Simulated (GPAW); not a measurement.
# MgO2 (Pa-3) in GPAW: reference runs

Reference runs on MgO2: the cell as given.

All numbers are computed with GPAW 26.7.0; they aren't measurements. Logs are shortened: lines on timing, memory, paths and dates and some standing lists are left out, and cuts for length are marked. The log counts tension as positive stress, the text compression.

## 1. The crystal as given

It takes space group Pa-3 (No. 205, cubic). The conventional cell has a = 4.829 Å, b = 4.829 Å, c = 4.829 Å, α = 90.00°, β = 90.00°, γ = 90.00°. Mg (site symmetry -3) is surrounded by 6 O at 2.07 Å. O (site symmetry 3) has 1 O at 1.50 Å as nearest neighbours.

The cell is a database's computed one.

## 2. Single point, PBEsol

Contents of run.py:

```python
from ase import Atoms
from ase.dft.bandgap import bandgap
from ase.io import write
from ase.units import GPa
from gpaw import GPAW, PW, setup_paths

setup_paths.insert(0, '.')

atoms = Atoms(['Mg', 'Mg', 'Mg', 'Mg', 'O', 'O', 'O', 'O', 'O', 'O', 'O', 'O'],
              cell=[[4.82861247, 0.0, 0.0],
                    [0.0, 4.82861247, 0.0],
                    [0.0, 0.0, 4.82861247]],
              scaled_positions=[[0.0, 0.0, 0.0],
                                [0.5, 0.0, 0.5],
                                [0.5, 0.5, 0.0],
                                [0.0, 0.5, 0.5],
                                [0.58942444, 0.91057556, 0.08942444],
                                [0.91057556, 0.08942444, 0.58942444],
                                [0.08942444, 0.58942444, 0.91057556],
                                [0.41057556, 0.41057556, 0.41057556],
                                [0.58942444, 0.58942444, 0.58942444],
                                [0.91057556, 0.41057556, 0.08942444],
                                [0.08942444, 0.91057556, 0.41057556],
                                [0.41057556, 0.08942444, 0.91057556]],
              pbc=True)

calc = GPAW(mode=PW(800),
            xc='PBEsol',
            kpts={'size': (6, 6, 6), 'gamma': True},
            occupations={'name': 'fermi-dirac', 'width': 0.05},
            nbands=71,
            convergence={'density': 1e-05, 'energy': 1e-05},
            maxiter=150,
            txt='gpaw.txt')
atoms.calc = calc
energy = atoms.get_potential_energy()
forces = atoms.get_forces()
stress = atoms.get_stress()
calc.write('gs.gpw')
write('result.traj', atoms)
print(f'Energy: {energy:.6f} eV')
print('Forces (eV/A):')
print(forces.round(4))
print('Stress (GPa):', (stress / GPa).round(3))
print('Fermi level:', round(calc.get_fermi_level(), 4), 'eV')
print(f'Gap: {bandgap(calc)[0]:.4f} eV, direct: {bandgap(calc, direct=True)[0]:.4f} eV')
```

Potentials or basis: PAW data sets generated in the run's folder for this functional, pw.

The run is started by

```
> gpaw-setup -f PBEsol Mg O
> OMP_NUM_THREADS=1 python run.py
```

gpaw.txt:

```text
__  _  _
 | _ |_)|_||  |
 |__||  | ||/\| - 26.7.0

Input parameters:
  mode=PW(ecut=800.0),
  convergence={'density': 1e-05, 'energy': 1e-05},
  kpts=MonkhorstPack(size=(6, 6, 6), gamma=True),
  maxiter=150,
  nbands=71,
  occupations=Occupations(name='fermi-dirac', width=0.05),
  xc=XC(name='PBEsol')

Diagonalizing LCAO Hamiltonian
Converting LCAO to pw mode
    .-----------.
   /|           |
  / O           |
 *  | O         |
 | MgO    O     |
 |  |  O    O   |
 |  .--Mg--O----.
 | /     Mg  O /
 |/           /
 Mg----------*

Atoms  # Å, Bohr magnetons
|    | symbol |        x |        y |        z |    initial magnetic moments |
|----|--------|----------|----------|----------|-----------------------------|
|  0 |     Mg | 0.000000 | 0.000000 | 0.000000 | ( 0.0000,  0.0000,  0.0000) |
|  1 |     Mg | 2.414306 | 0.000000 | 2.414306 | ( 0.0000,  0.0000,  0.0000) |
|  2 |     Mg | 2.414306 | 2.414306 | 0.000000 | ( 0.0000,  0.0000,  0.0000) |
|  3 |     Mg | 0.000000 | 2.414306 | 2.414306 | ( 0.0000,  0.0000,  0.0000) |
|  4 |      O | 2.846102 | 4.396817 | 0.431796 | ( 0.0000,  0.0000,  0.0000) |
|  5 |      O | 4.396817 | 0.431796 | 2.846102 | ( 0.0000,  0.0000,  0.0000) |
|  6 |      O | 0.431796 | 2.846102 | 4.396817 | ( 0.0000,  0.0000,  0.0000) |
|  7 |      O | 1.982510 | 1.982510 | 1.982510 | ( 0.0000,  0.0000,  0.0000) |
|  8 |      O | 2.846102 | 2.846102 | 2.846102 | ( 0.0000,  0.0000,  0.0000) |
|  9 |      O | 4.396817 | 1.982510 | 0.431796 | ( 0.0000,  0.0000,  0.0000) |
| 10 |      O | 0.431796 | 4.396817 | 1.982510 | ( 0.0000,  0.0000,  0.0000) |
| 11 |      O | 1.982510 | 0.431796 | 4.396817 | ( 0.0000,  0.0000,  0.0000) |

Unit cell  # Å
| periodic |        x |        y |        z |  lengths |    angles |
|----------|----------|----------|----------|----------|-----------|
|      yes | 4.828612 | 0.000000 | 0.000000 | 4.828612 | 90.000000 |
|      yes | 0.000000 | 4.828612 | 0.000000 | 4.828612 | 90.000000 |
|      yes | 0.000000 | 0.000000 | 4.828612 | 4.828612 | 90.000000 |

Number of symmetries: 6
Symmetry operations  # r_c * U_cc + t_c -> r_c
|   | kind |            matrix            |
|---|------|------------------------------|
| 0 |  E   |  1, 0, 0,  0, 1, 0,  0, 0, 1 |
| 1 |  C3  |  0, 1, 0,  0, 0, 1,  1, 0, 0 |
| 2 |  C3  |  0, 0, 1,  1, 0, 0,  0, 1, 0 |
| 3 |  S6  |  0, 0,-1, -1, 0, 0,  0,-1, 0 |
| 4 |  S6  |  0,-1, 0,  0, 0,-1, -1, 0, 0 |
| 5 |  i   | -1, 0, 0,  0,-1, 0,  0, 0,-1 |

BZ-sampling:
  Number of BZ points: 216
  Number of IBZ points: 40

  Monkhorst-Pack size: [6, 6, 6]
  Monkhorst-Pack shift: [0.08333333333333333, 0.08333333333333333, 0.08333333333333333]

K-points  # in reciprocal-cell coordinates
|     |                                coordinates |     weight |
|-----|--------------------------------------------|------------|
|   0 | (  0.00000000,   0.00000000,   0.00000000) | 0.00462963 |
|   1 | (  0.16666667,   0.00000000,  -0.16666667) | 0.02777778 |
|   2 | (  0.16666667,   0.00000000,   0.00000000) | 0.02777778 |
|   3 | (  0.16666667,   0.16666667,  -0.16666667) | 0.02777778 |
|   4 | (  0.16666667,   0.16666667,   0.00000000) | 0.02777778 |
|   5 | (  0.16666667,   0.16666667,   0.16666667) | 0.00925926 |
|   6 | (  0.33333333,  -0.16666667,  -0.33333333) | 0.02777778 |
|   7 | (  0.33333333,  -0.16666667,  -0.16666667) | 0.02777778 |
|   8 | (  0.33333333,  -0.16666667,   0.00000000) | 0.02777778 |
|   9 | (  0.33333333,  -0.16666667,   0.16666667) | 0.02777778 |
| ... |                                            |            |
|  39 | (  0.50000000,   0.50000000,   0.50000000) | 0.00462963 |

Plane wave coefficients: 5832
Cutoff: 800.0 eV

Spin-components: 1 (collinear spins)
Bands:           71
Projectors:      60
Spin-degeneracy: 2
Datatype:        complex128

Parallelization:
  kpt:    1
  domain: 1
  band:   1

Density:
  Valence electrons: 88.0
  Components: 1
  Grid points: [32 32 32]
  Charge: 0.0  # |e|

Potential:
  Grid points: [32 32 32]

species:
  Mg:
    name:    Magnesium
    Z:       12.0
    valence: 10
    core:    2
    charge:  0.0  # [|e|]
    compensation charges:
      type: gauss
      rc: 0.33  # [Å]
      lmax: 2
    cutoffs:
      filter: 1.86  # [Å]
      core: 0.54  # [Å]
    projectors
    | kind |    occ | energy [eV] | rcut [Å] |
    |------|--------|-------------|----------|
    |   2s |  2.000 |     -79.588 |    1.090 |
    |   3s |  2.000 |      -4.679 |    1.090 |
    |   2p |  6.000 |     -46.550 |    1.085 |
    |   3p |  0.000 |      -1.306 |    1.085 |
    |    d |        |       0.000 |    1.037 |

    Using partial waves for Mg as LCAO basis

  O:
    name:    Oxygen
    Z:       8.0
    valence: 6
    core:    2
    charge:  0.0  # [|e|]
    compensation charges:
      type: gauss
      rc: 0.21  # [Å]
      lmax: 2
    cutoffs:
      filter: 1.17  # [Å]
      core: 0.83  # [Å]
    projectors
    | kind |    occ | energy [eV] | rcut [Å] |
    |------|--------|-------------|----------|
    |   2s |  2.000 |     -23.808 |    0.688 |
    |   2p |  4.000 |      -8.972 |    0.598 |
    |    s |        |       3.404 |    0.688 |
    |    p |        |      18.239 |    0.598 |
    |    d |        |       0.000 |    0.619 |

    Using partial waves for O as LCAO basis

Reference energy: -38022.476817  # eV

eigensolver:
  PPCG
  Converge bands: occupied
  niter=2

density mixing:
  MSR1-Mixer
  Pratt-step length: 0.05
  Maximum mixing coefficient: 0.75
  Old densities: 10
  SVD Regularization: 0.005
  Good broyden scale: 1.0
  Trust region scale: 1.0
  Backstep threshold: 4.0
  History deletion threshold: 6.0
  Fourier metric: weight=20.0, sigma=0.015

occupation numbers:
  Fermi-Dirac:
    width: 0.0500  # eV

poisson solver:
  ecut: 6400.0  # eV

xc functional:
  name: PBEsol with 2 nearest neighbor stencil

convergence criteria:
- Maximum integral of absolute [dens]ity change: 1e-05 electrons / valence electron
- Maximum [total energy] change in last 3 cyles: 1e-05 eV / valence electron
- Maximum integral of absolute [eigenst]ate change: 4e-08 eV^2 / valence electron
maximum number of iterations: 150

SCF iterations
|iter     | |      energy | eigst |  dens |
|---------|-|-------------|-------|-------|
|iter:   1| |  -76.084221 | +0.46 |       |
|iter:   2| |  -75.363204 | -1.19 | -1.00 |
|iter:   3| |  -71.890059 | -0.93 | -1.04 |
|iter:   4| |  -71.764580 | -2.07 | -1.58 |
|iter:   5| |  -71.765685 | -3.22 | -2.26 |
|iter:   6| |  -71.766038 | -5.08 | -2.91 |
|iter:   7| |  -71.766055c| -6.21 | -3.53 |
|iter:   8| |  -71.766054c| -6.94 | -4.38 |
|iter:   9| |  -71.766054c| -7.63c| -4.78 |
|iter:  10| |  -71.766054c| -8.16c| -5.19c|

Converged in 10 steps
Energy contributions relative to reference atoms: (reference = -38022.476817)

Energy contributions:
  Kinetic:          71.700481
  Coulomb:         -64.980055
  Zero:              1.643565
  External:          0.000000
  Xc:              -80.130046
  Entropy:          -0.000000
  Spinorbit:         0.000000
  ----------------------------
  Free energy:     -71.766054
  Extrapolated:    -71.766054

dipole moment: (-13.851367, -13.851367, -13.851367)  # |e|*Ang

Fermi level: 5.429
Eigenvalues  # (at kpt = [0.000, 0.000, 0.000])
| band index |      eig [eV] | occ [0-2] |
|------------|---------------|-----------|
|          0 |       -68.025 |     2.000 |
|        ... |               |           |
|         36 |         2.398 |     2.000 |
|         37 |         2.398 |     2.000 |
|         38 |         2.398 |     2.000 |
|         39 |         3.871 |     2.000 |
|         40 |         3.871 |     2.000 |
|         41 |         3.871 |     2.000 |
[... 8 lines left out ...]
|         50 |        15.160 |     0.000 |
|         51 |        15.160 |     0.000 |
|        ... |               |           |
|         70 |        24.820 |     0.000 |

Gap: 3.890 eV
Transition (v -> c):
  (s=0, k=0, n=43, [0.00, 0.00, 0.00]) -> (s=0, k=7, n=44, [0.33, -0.17, -0.17])
Direct/indirect transitions are different
Direct gap: 4.016 eV
Transition at: (s=0, k=12, n=43, [0.33, 0.00, 0.00])

Forces  # eV/Ang
|        x |        y |        z |
|----------|----------|----------|
|  0.00000 |  0.00000 |  0.00000 |  # Mg   0
|  0.00000 |  0.00000 |  0.00000 |  # Mg   1
|  0.00000 |  0.00000 | -0.00000 |  # Mg   2
|  0.00000 |  0.00000 | -0.00000 |  # Mg   3
| -0.21446 |  0.21446 | -0.21445 |  # O    4
|  0.21446 | -0.21445 | -0.21446 |  # O    5
| -0.21445 | -0.21446 |  0.21446 |  # O    6
|  0.21450 |  0.21450 |  0.21450 |  # O    7
| -0.21450 | -0.21450 | -0.21450 |  # O    8
|  0.21445 |  0.21446 | -0.21446 |  # O    9
| -0.21446 |  0.21445 |  0.21446 |  # O   10
|  0.21446 | -0.21446 |  0.21445 |  # O   11

Stress tensor  # eV/Ang^3
|         x |         y |         z |
|-----------|-----------|-----------|
| -0.005631 |  0.000000 |  0.000000 |
|  0.000000 | -0.005631 |  0.000000 |
|  0.000000 |  0.000000 | -0.005631 |

# Writing to gs.gpw (mode='')
```

Wall time 2.9 min (1 thread of Intel Xeon Platinum 8375C at 2.90GHz (Ice Lake), shared host); peak memory 0.55 GiB.

What came out:

| Quantity | Value |
| --- | --- |
| Free energy | -71.7661 eV |
| Pressure | 0.9 GPa |
| Largest force | 0.372 eV/Å |
| Band gap on the k mesh | 3.89 eV, indirect (least direct gap 4.02 eV) |

Forces on the atoms (eV/Å):
```
Mg   0.000  0.000  0.000
Mg   0.000  0.000  0.000
Mg   0.000  0.000  0.000
Mg   0.000  0.000  0.000
O   -0.214  0.214 -0.214
O    0.214 -0.214 -0.214
O   -0.214 -0.214  0.214
O    0.214  0.214  0.214
O   -0.214 -0.214 -0.214
O    0.214  0.214 -0.214
O   -0.214  0.214  0.214
O    0.214 -0.214  0.214
```

Levels at points of the mesh, in eV from the valence-band top:
| k point | band 40 | band 41 | band 42 | band 43 | band 44 | band 45 | band 46 | band 47 | band 48 | band 49 |
| --- | --- | --- | --- | --- | --- | --- | --- | --- | --- | --- |
| (0.00, 0.00, 0.00) | -0.50 | -0.50 | -0.50 | 0.00 | 0.00 | 4.52 | 4.54 | 4.54 | 4.54 | 6.44 |
| (0.50, 0.00, 0.00) | -0.88 | -0.73 | -0.73 | -0.12 | -0.12 | 3.95 | 3.95 | 4.39 | 4.39 | 8.75 |
| (0.50, 0.50, 0.00) | -0.69 | -0.50 | -0.50 | -0.50 | -0.50 | 4.17 | 4.17 | 4.17 | 4.17 | 9.49 |
| (0.50, 0.50, 0.50) | -0.75 | -0.57 | -0.57 | -0.57 | -0.57 | 4.47 | 4.47 | 4.47 | 4.47 | 9.33 |
